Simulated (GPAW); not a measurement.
NbSi:

```
CELL_PARAMETERS angstrom
0.00000 2.57383 2.57383
2.57383 0.00000 2.57383
2.57383 2.57383 0.00000
ATOMIC_POSITIONS crystal
Nb 0.00000 0.00000 0.00000
Si 0.50000 0.50000 0.50000
```

The cell was built by a generator and needn't be a form met in nature.

| Item | Value |
| --- | --- |
| Program | GPAW 26.7.0 |
| Task | relaxation of cell and atoms |
| Functional | SCAN |
| Potentials or basis | GPAW PAW data sets (gpaw-data 1.2.1) |
| Cutoff | 600 eV |
| Basis | pw |
| k mesh | 8 × 8 × 8 |
| Occupations | fermi-dirac, width 0.05 eV |
| Spin | no spin polarisation |

At the start: pressure -2.5 GPa; volume 17.05 Å³/atom.

**Question.** How do energy, volume and symmetry change on relaxing?

**Answer.** Over 3 steps the energy falls by 2.1 meV/atom and the volume is 16.77 Å³/atom (-1.6 %); space group Fm-3m (No. 225, to 0.05 Å).

The path:
| step | energy change (eV) | largest force (eV/Å) | pressure (GPa) | volume (Å³) |
| --- | --- | --- | --- | --- |
| 1 | 0.0000 | 0.0000 | -2.46 | 34.10 |
| 2 | -0.0024 | 0.0000 | -1.64 | 33.91 |
| 3 | -0.0043 | 0.0000 | 0.02 | 33.54 |

Final structure:
```
Nb Si
1.0
     0.00000    2.55964    2.55964
     2.55964    0.00000    2.55964
     2.55964    2.55964    0.00000
Nb Si
1 1
Direct
  0.00000 0.00000 0.00000
  0.50000 0.50000 0.50000
```

Caveat: the real-space grid changes only in steps as the cell moves; the PAW data sets were made with another functional, which shifts forces and pressure a little.

Cost: the SCAN cell relaxation behind this (2 atoms in its input) needed 3.3 min of wall time on one thread of Arm Neoverse V1. The host was shared with other jobs.
